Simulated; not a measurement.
# Si3TeW: from a guess to a relaxed structure, part 3 of 3

Aim: relax a trial structure of Si3TeW and see where it ends.

DFT PBE, scalar-relativistic, plane waves, PAW. The steps go on from the part before.

## 4. Final relaxation

The end of the coarse run is made exact in the group found at a tolerance of 0.06 Å and reduced to its primitive cell.

Contents of input.yaml:

```yaml
crystal:
  lattice:
    - [4.8432718158, 0.0, 0.0]
    - [0.0, 4.8432718158, 0.0]
    - [0.0, 0.0, 4.8432718158]
  atoms:
    - { symbol: Si, position: [0.0, 0.5, 0.5] }
    - { symbol: Si, position: [0.5, 0.0, 0.5] }
    - { symbol: Si, position: [0.5, 0.5, 0.0] }
    - { symbol: Te, position: [0.0, 0.0, 0.0] }
    - { symbol: W, position: [0.5, 0.5, 0.5] }
basis:
  ecutwfc: 420
kpoints:
  mp_grid: { grid: [8, 8, 8] }
hamiltonian:
  xc: pbe
scf:
  occupations: { method: gaussian, width: 0.1 }
output:
  forces: true
  stress: true
  eigenvalues: true
  write_density: true
  write_potential: true
  elf: true
  volumetric_format: npy
relax:
  adjacent_minimum: "off"
  f_tol: 0.01
  max_steps: 80
  cell: { stress_tol: 0.05 }
```

Started as:

```sh
$ dft run input.yaml --threads 1 --pin off --max-ram 2048MiB --backend cpu --events-out ev --progress --plain --runs-dir out
```

The program printed:

```text
Warning: RAYON_NUM_THREADS=1 ignored (pool sized by the plan → 1); use --threads N
Engine: dft, aarch64-unknown-linux-gnu
Pseudopotentials: kind: paw
Pseudopotential: Si, paw, valence charge 4, recommended cutoff 420 eV (normal), Si.paw
Pseudopotential: Te, paw, valence charge 16, recommended cutoff 420 eV (normal), Te.paw
Pseudopotential: W, paw, valence charge 14, recommended cutoff 420 eV (normal), W.paw
Functional definition: PBE
  parameter kappa = 0.804
  parameter beta = 0.06672455060314922
  exchange = pbe_x(kappa = kappa, mu = beta*pi^2/3)
  correlation = pbe_c(beta = beta)
Crystal: 5 atoms, lattice volume = 113.610 Å³
Basis set: ecut = 420 eV, 2205 PW (Γ), exchange–correlation on 72×72×72 points (8 copies of the dense FFT grid, shifted against one another)
Bands: 26, of which v1, the nominal top of the filled ones, is band 21 counted from 1 (20 counted from 0)
Symmetry: 48 space group operations
Space group: Pm-3m (ITA 221), of the structure as read, at distance tolerance 4.8e-5 Å
k-points: 35 of 512
Non-local potential: Si, projectors of the file, l = 0: 2, l = 1: 2, l = 2: 2
Non-local potential: Te, projectors of the file, l = 0: 2, l = 1: 2, l = 2: 2, l = 3: 2
Non-local potential: W, projectors of the file, l = 0: 3, l = 1: 2, l = 2: 2, l = 3: 1
PAW form: soft (Blöchl's): semilocal exchange-correlation on the pseudo side does not see the compensation charge
PAW one-centre angular grid: Si, 110 points (default); XC on 64 Gauss nodes
PAW one-centre angular grid: Te, 590 points (default); XC on 64 Gauss nodes
PAW one-centre angular grid: W, 590 points (default); XC on 64 Gauss nodes
Initial density: superposition of atomic densities (neutral atoms: chi_scale 0, normalization atom), corrected by the library's trained network
Initial wavefunctions: pseudopotential atomic-orbital guess
Functional: x = pbe(κ = 0.804, μ = 0.2195149727645171), c = pbe(β = 0.06672455060314922)
SCF iter   1: F=—  HF=-19268.783146 eV  |F-HF|=—  |Δ(HF+E_count)|=         —  Δρ=5.78e-3  dr2=1.52e-1  ethr=1.77e-3  ⟨swp⟩=6.3  Hψ=4512  notcnv=0
preconditioner: auto → Kerker (q_TF=auto, 2.311 Å⁻¹)  [metal: Δε(μ)=0.029 eV  Ē_g=6.078 eV  σ=0.100 eV  W_gap=0.16  n_scr=26 (ndim 8)  ℏωp=17.1 eV  f_vac=0.000  D(μ)=5.47/eV (n_scr^D=56)]
SCF iter   2: F=—  HF=-19268.762559 eV  |F-HF|=—  |Δ(HF+E_count)|=   2.06e-2  Δρ=3.01e-3  dr2=2.89e-2  ethr=3.62e-4  ⟨swp⟩=1.0  Hψ=1191  notcnv=0
SCF iter   3: F=—  HF=-19268.757223 eV  |F-HF|=—  |Δ(HF+E_count)|=   5.34e-3  Δρ=1.23e-3  dr2=5.67e-3  ethr=6.87e-5  ⟨swp⟩=1.9  Hψ=1041  notcnv=0
SCF iter   4: F=—  HF=-19268.756529 eV  |F-HF|=—  |Δ(HF+E_count)|=   6.94e-4  Δρ=4.71e-4  dr2=3.37e-4  ethr=1.35e-5  ⟨swp⟩=2.0  Hψ=1185  notcnv=0
SCF iter   5: F=—  HF=-19268.756645 eV  |F-HF|=—  |Δ(HF+E_count)|=   1.16e-4  Δρ=1.06e-4  dr2=2.17e-5  ethr=8.03e-7  ⟨swp⟩=2.1  Hψ=1231  notcnv=0
SCF iter   6: F=—  HF=-19268.756619 eV  |F-HF|=—  |Δ(HF+E_count)|=   2.56e-5  Δρ=2.84e-5  dr2=1.39e-6  ethr=5.16e-8  ⟨swp⟩=2.1  Hψ=1360  notcnv=0
SCF iter   7: F=—  HF=-19268.756619 eV  |F-HF|=—  |Δ(HF+E_count)|=   1.41e-7  Δρ=1.07e-5  dr2=2.43e-7  ethr=3.31e-9  ⟨swp⟩=2.1  Hψ=1481  notcnv=0
SCF iter   8: F=-19268.756619 eV  HF=-19268.756619 eV  |F-HF|=9.47e-9  |Δ(HF+E_count)|=   5.63e-8  Δρ=2.50e-6  dr2=1.41e-8  ethr=2.38e-10  ⟨swp⟩=10.8  Hψ=6598  notcnv=0
SCF 1 converged in 8 iterations: F = -19268.756619 eV  dr2 = 1.41e-8
relax step   1: F+E_penalty+E_count = -19268.75661924 eV  Δ(F+E_penalty+E_count) = +0.000e0 eV  max|allowed force component| = 9.477e-29 eV/Å  Δτ_max = 0.0000 Å  P = +0.271 GPa  Ω = 113.610 Å³  (8 SCF iters, dr2 threshold 1.00e-7 eV, accepted)
Crystal: 5 atoms, lattice volume = 114.040 Å³
Initial density: handed on by an earlier stage of this run
Initial wavefunctions: those handed on with the density
iter 1 solved again at ethr=2.07e-6 eV; its pass at ethr=3.10e-3 eV (dr2=8.69e-4 eV) is discarded
SCF iter   1: F=—  HF=-19268.757013 eV  |F-HF|=—  |Δ(HF+E_count)|=         —  Δρ=4.27e-4  dr2=8.53e-4  ethr=2.07e-6  ⟨swp⟩=2.1  Hψ=4121  notcnv=0
preconditioner: auto → Kerker (q_TF=auto, 2.310 Å⁻¹)  [metal: Δε(μ)=0.025 eV  Ē_g=6.055 eV  σ=0.100 eV  W_gap=0.14  n_scr=26 (ndim 8)  ℏωp=17.0 eV  f_vac=0.000  D(μ)=5.33/eV (n_scr^D=56)]
SCF iter   2: F=—  HF=-19268.756894 eV  |F-HF|=—  |Δ(HF+E_count)|=   1.19e-4  Δρ=1.44e-4  dr2=7.55e-5  ethr=2.03e-6  ⟨swp⟩=2.0  Hψ=1074  notcnv=0
SCF iter   3: F=—  HF=-19268.756842 eV  |F-HF|=—  |Δ(HF+E_count)|=   5.18e-5  Δρ=7.68e-5  dr2=2.10e-5  ethr=1.80e-7  ⟨swp⟩=1.3  Hψ=923  notcnv=0
SCF iter   4: F=—  HF=-19268.756838 eV  |F-HF|=—  |Δ(HF+E_count)|=   4.43e-6  Δρ=2.25e-5  dr2=7.39e-7  ethr=4.99e-8  ⟨swp⟩=2.0  Hψ=1229  notcnv=0
SCF iter   5: F=-19268.756838 eV  HF=-19268.756838 eV  |F-HF|=3.85e-9  |Δ(HF+E_count)|=   1.66e-7  Δρ=6.28e-6  dr2=7.91e-8  ethr=4.37e-10  ⟨swp⟩=10.6  Hψ=6717  notcnv=0
SCF 2 converged in 5 iterations: F = -19268.756838 eV  dr2 = 7.91e-8
relax step   2: F+E_penalty+E_count = -19268.75683767 eV  Δ(F+E_penalty+E_count) = -2.184e-4 eV  max|allowed force component| = 8.309e-30 eV/Å  Δτ_max = 0.0000 Å  P = -0.052 GPa  Ω = 114.040 Å³  energy of the carried Pulay correction = -7.429e-5 eV  (5 SCF iters, dr2 threshold 1.83e-7 eV, accepted)
Crystal: 5 atoms, lattice volume = 113.971 Å³
iter 1 solved again at ethr=5.10e-8 eV; its pass at ethr=3.10e-3 eV (dr2=2.14e-5 eV) is discarded
SCF iter   1: F=—  HF=-19268.756903 eV  |F-HF|=—  |Δ(HF+E_count)|=         —  Δρ=6.78e-5  dr2=2.11e-5  ethr=5.10e-8  ⟨swp⟩=2.3  Hψ=4368  notcnv=0
preconditioner: auto → Kerker (q_TF=auto, 2.310 Å⁻¹)  [metal: Δε(μ)=0.026 eV  Ē_g=6.058 eV  σ=0.100 eV  W_gap=0.14  n_scr=26 (ndim 8)  ℏωp=17.0 eV  f_vac=0.000  D(μ)=5.34/eV (n_scr^D=56)]
SCF iter   2: F=—  HF=-19268.756865 eV  |F-HF|=—  |Δ(HF+E_count)|=   3.79e-5  Δρ=2.26e-5  dr2=1.75e-6  ethr=5.03e-8  ⟨swp⟩=2.1  Hψ=1113  notcnv=0
SCF iter   3: F=—  HF=-19268.756861 eV  |F-HF|=—  |Δ(HF+E_count)|=   4.01e-6  Δρ=1.15e-5  dr2=4.65e-7  ethr=4.17e-9  ⟨swp⟩=1.7  Hψ=981  notcnv=0
SCF iter   4: F=—  HF=-19268.756861 eV  |F-HF|=—  |Δ(HF+E_count)|=   1.08e-7  Δρ=3.11e-6  dr2=1.25e-8  ethr=1.11e-9  ⟨swp⟩=2.1  Hψ=1225  notcnv=0
SCF iter   5: F=-19268.756861 eV  HF=-19268.756861 eV  |F-HF|=5.35e-10  |Δ(HF+E_count)|=  7.09e-10  Δρ=8.72e-7  dr2=1.75e-9  ethr=1.60e-11  ⟨swp⟩=8.0  Hψ=5307  notcnv=0
SCF 3 converged in 5 iterations: F = -19268.756861 eV  dr2 = 1.75e-9
relax step   3: F+E_penalty+E_count = -19268.75686099 eV  Δ(F+E_penalty+E_count) = -2.332e-5 eV  max|allowed force component| = 1.058e-29 eV/Å  Δτ_max = 0.0000 Å  P = -0.000 GPa  Ω = 113.971 Å³  energy of the carried Pulay correction = -6.234e-5 eV  (5 SCF iters, dr2 threshold 6.71e-9 eV, accepted)
Initial wavefunctions: pseudopotential atomic-orbital guess (no wavefunctions were taken with the density)
iter 1 solved again at ethr=1.69e-7 eV; its pass at ethr=3.10e-3 eV (dr2=7.11e-5 eV) is discarded
SCF iter   1: F=—  HF=-19268.756953 eV  |F-HF|=—  |Δ(HF+E_count)|=         —  Δρ=3.52e-6  dr2=5.29e-9  ethr=1.69e-7  ⟨swp⟩=3.5  Hψ=6818  notcnv=0
eigensolver tolerance schedule: the retry pair's looser diagonalisation over-reported the residual by 13430.94 of it (diagonalisation noise at 2.75 of the residual, at the tolerance the schedule requests for it); recorded, not acted on — ethr = c·dr2/N_el stays at c = 1.0e-1
SCF iter   2: F=—  HF=-19268.756914 eV  |F-HF|=—  |Δ(HF+E_count)|=   3.83e-5  Δρ=1.99e-6  dr2=1.27e-9  ethr=1.26e-11  ⟨swp⟩=4.0  Hψ=2384  notcnv=0
SCF iter   3: F=—  HF=-19268.756914 eV  |F-HF|=—  |Δ(HF+E_count)|=  9.90e-10  Δρ=8.88e-7  dr2=3.56e-10  ethr=3.03e-12  ⟨swp⟩=2.5  Hψ=1656  notcnv=0
SCF iter   4: F=-19268.756914 eV  HF=-19268.756914 eV  |F-HF|=2.18e-11  |Δ(HF+E_count)|=  2.91e-10  Δρ=1.57e-7  dr2=4.82e-11  ethr=1.00e-12  ⟨swp⟩=6.5  Hψ=5212  notcnv=0
SCF 4 converged in 4 iterations: F = -19268.756914 eV  dr2 = 4.82e-11
relax step   4: F+E_penalty+E_count = -19268.75691434 eV  Δ(F+E_penalty+E_count) = -5.335e-5 eV  max|allowed force component| = 3.293e-30 eV/Å  Δτ_max = 0.0000 Å  P = -0.000 GPa  Ω = 113.971 Å³  stress off target by 6.87e-5 GPa  SCF on the basis re-selected at this cell (its energy is not comparable with the rows above)  (4 SCF iters)
basis re-selected at this cell: Δ(F+E_penalty+E_count) = -5.335e-5 eV, ΔP = +0.000 GPa vs the last step (what re-selecting the basis moved, of the pressure what is left beyond the Pulay correction that the steps carried, after the strain that the cell walked since its last selection, with what the two solves' SCF thresholds leave and, on support functions, any second-order correction that the steps lacked; it is no measure of the basis error at this ecutwfc). This SCF's stress stands 6.87e-5 GPa from its target on what of the cell is left free (relax.cell.stress_tol is 5.00e-2 GPa) and its largest allowed force component is 3.29e-30 eV/Å (relax.f_tol is 1.00e-2 eV/Å): within both
SCF converged after 4 iterations
Free energy (F): -19268.756914 eV
Harris-Foulkes:  -19268.756914 eV  (|F-HF|=2.18e-11)
Internal energy: -19268.730227 eV  (E = F + TS)
E sigma→0 (E₀):  -19268.743570 eV
Entropy (-TS):   -0.026688 eV (-5.338 meV/atom)
Fermi energy:    8.614448 eV
--- Per-component energies (eV) ---
  E_band       = -472.717348
  E_kinetic    = 744.000952
  E_local      = -2730.793956  (includes V_loc(G=0)·N_el)
  E_nonlocal   = -230.917728
  E_hartree    = 1367.024185
  E_xc         = -553.630837
  E_vxc        = -478.545849  (∫ρ·V_xc dr)
  E_paw        = -14761.138623  (= ΣΔE_a)
  E_vpaw       = -510.508772  (= ΣTr[D̂ρ^β])
  E_aug_tail   = -0.000189  (compensation charges beyond the density's cutoff)
  E_ewald      = -3103.274031
  E_smearing   = -0.026688  (= −TS)
  E_closure    = 0.000000  (closes the sum)
  Σ components = -19268.756914   (vs F -19268.756914, Δ=0.00e0)
--- Forces (eV/Å), atoms counted from 1 ---
  atom   1  Si    -0.00000000     0.00000000     0.00000000
  atom   2  Si    -0.00000000     0.00000000    -0.00000000
  atom   3  Si     0.00000000    -0.00000000     0.00000000
  atom   4  Te    -0.00000000    -0.00000000    -0.00000000
  atom   5  W      0.00000000    -0.00000000    -0.00000000
  max |Σ_I F_I| component: 4.57e-30 eV/Å
--- Stress (GPa, compression-positive) ---
       -0.000069       0.000000       0.000000
        0.000000      -0.000069      -0.000000
        0.000000      -0.000000      -0.000069
  P = ⅓ Tr σ = -0.0001 GPa (-0.001 kbar)
--- Band table (eV; the first three rows and the last of 35) ---
  k-point 0: bands = ["-64.3012", "-28.6705", "-28.6705", "-28.6705", "-28.0744", "-28.0744", "-28.0718", "-28.0718", "-28.0718", "-2.9493", "0.5603", "1.9931", "1.9931", "5.2091", "5.2091", "5.2091", "7.9958", "7.9958", "7.9958", "9.2814", "9.2814", "9.2814", "10.1427", "10.1427", "10.1427", "10.9728"]
  k-point 1: bands = ["-64.3012", "-28.6712", "-28.6705", "-28.6705", "-28.0744", "-28.0744", "-28.0718", "-28.0718", "-28.0718", "-2.8787", "0.4692", "1.9486", "2.0113", "5.2524", "5.2524", "5.4132", "7.8261", "7.8261", "8.0087", "8.6723", "9.2032", "9.2032", "9.7320", "10.3826", "10.3826", "11.0049"]
  k-point 2: bands = ["-64.3011", "-28.6729", "-28.6705", "-28.6705", "-28.0745", "-28.0743", "-28.0718", "-28.0718", "-28.0718", "-2.6834", "0.1458", "2.0221", "2.0563", "5.3667", "5.3667", "5.7571", "7.5000", "7.5000", "7.7353", "8.0404", "9.0064", "9.0064", "9.1365", "10.7080", "10.8461", "10.8461"]
  k-point 34: bands = ["-64.3008", "-28.6752", "-28.6752", "-28.6752", "-28.0741", "-28.0741", "-28.0719", "-28.0719", "-28.0719", "-1.8026", "2.1244", "2.1244", "2.1244", "3.4629", "3.8458", "3.8458", "3.8458", "5.9971", "5.9971", "9.0827", "9.0827", "9.0827", "12.6611", "12.6611", "12.6611", "13.8208"]
--- Relaxed structure (3 steps of the walk, 3 accepted, 1 SCFs on fresh bases) ---
  F+E_penalty+E_count = -19268.75691434 eV   max|allowed force component| = 3.293e-30 eV/Å   (the final SCF, on the basis selected at the relaxed cell)
  cell:  # Å, volume = 113.9709 Å³
    - [4.848395228175462, -1.925929944387236e-34, -2.5679065925163143e-34]
    - [-1.2839532962581572e-34, 4.848395228175462, 7.222237291452133e-35]
    - [-6.419766481290786e-35, 7.222237291452133e-35, 4.848395228175462]
  atoms:
    - { symbol: Si, position: [-1.7231526007812368e-35, 0.5, 0.5] }
    - { symbol: Si, position: [0.5, -2.651004001211348e-36, 0.5] }
    - { symbol: Si, position: [0.5, 0.5, -4.6392570020996644e-36] }
    - { symbol: Te, position: [-3.0486546013823166e-35, 1.0604016004779097e-35, 5.3020080024006986e-36] }
    - { symbol: W, position: [0.5, 0.5, 0.5] }
```

Run time: 24 s. Hardware: 1 thread of Arm Neoverse V2, shared host; peak memory 0.43 GiB.

Step by step:

| step | E - E(step 1) (eV/cell) | largest force component (eV/Å) | pressure (GPa) | volume (Å³) |
| --- | --- | --- | --- | --- |
| 1 | 0.0000 | 0.0000 | 0.27 | 113.61 |
| 2 | -0.0002 | 0.0000 | -0.05 | 114.04 |
| 3 | -0.0002 | 0.0000 | 0.00 | 113.97 |
| 4 | -0.0003 | 0.0000 | 0.00 | 113.97 |

Step 1 is the start. Step 4 repeats the geometry before it on a plane-wave basis chosen anew for that cell, so its energy need not be comparable with the rows above.

|  | before | after | change |
| --- | --- | --- | --- |
| a (Å) | 4.843 | 4.848 | +0.1 % |
| b (Å) | 4.843 | 4.848 | +0.1 % |
| c (Å) | 4.843 | 4.848 | +0.1 % |
| volume (Å³/atom) | 22.72 | 22.79 | +0.3 % |
| shortest distance (Å) | 2.422 | 2.424 | +0.1 % |
| space group (0.01 Å) | Pm-3m | Pm-3m | same |

Forces and stress were held to the start's 48 operations: a distortion of lower symmetry was not tested.

Density in a lattice plane of the grid's cell (edges 4.85 and 4.85 Å, at 0.500 of the third edge), which holds Si and W.

Ten even steps from '0' (0.03 e/Å³) to '9' (5.18 e/Å³):
```
000000000000000000000000
000000000000000000000000
000000000000100000000000
000000000001110000000000
000000000000100000000000
000000000011111000000000
000000000124442100000000
000000001368986310000000
000010012599999521001000
000011113699899631111000
000010012599999521001000
000000001368986310000000
000000000124442100000000
000000000011111000000000
000000000000100000000000
000000000001110000000000
000000000000100000000000
000000000000000000000000
000000000000000000000000
000000000000000000000000
```
Columns run along the first of these edges and rows up along the second, over one cell in 24 and 20 even steps from the bottom left corner. Atoms in the plane (fractional): Si at (1.00, 0.50), Si at (0.50, 1.00), W at (0.50, 0.50).

ELF in the same plane.

Ten even steps from '0' (0.03) to '9' (0.86):
```
000012467655655676421000
000013578887778887531000
000123579999999997532100
222234567899999876543222
445555455555555555455554
667876533233333233567876
568997532356665323579986
457998533678887633589975
556998534775357743589965
766898535762026753589866
556998534775357743589965
457998533678887633589975
568997532356665323579986
667876533233333233567876
445555455555555555455554
222234567899999876543222
000123579999999997532100
000013578887778887531000
000012467655655676421000
000012466546764566421000
```
Columns run along the first of these edges and rows up along the second, over one cell in 24 and 20 even steps from the bottom left corner. Atoms in the plane (fractional): Si at (1.00, 0.50), Si at (0.50, 1.00), W at (0.50, 0.50).

Both are smooth fields of the valence electrons: close to the nuclei they are not physical.

The highest ELF values outside the cores: 0.87 on the Si–W line, 0.8 Å from Si; 0.63 beside Te, off the lines to its neighbours, 1.4 Å from Te.

## 5. Summary of results

The summary covers parts 1 to 3. Changes of volume or cell count from the first structure of part 1.

```
                              quantity                                                                      value
symmetry at the end (tolerance 0.05 Å)                                                space group Pm-3m (No. 221)
                     conventional cell  a = 4.848 Å, b = 4.848 Å, c = 4.848 Å, α = 90.00°, β = 90.00°, γ = 90.00°
                                volume                                                              22.79 Å³/atom
              energy over the elements                                                              +0.69 eV/atom
                       gap on the mesh                                                               none (metal)
```

The space group Pm-3m (No. 221) is kept, and the volume per atom grows by 29.3 % from the first guess. The formation energy is positive, so the separate elements lie lower. No finished test with a distortion of lower symmetry is shown, so the end may be a saddle point. The runs treat Te, W without spin-orbit coupling.
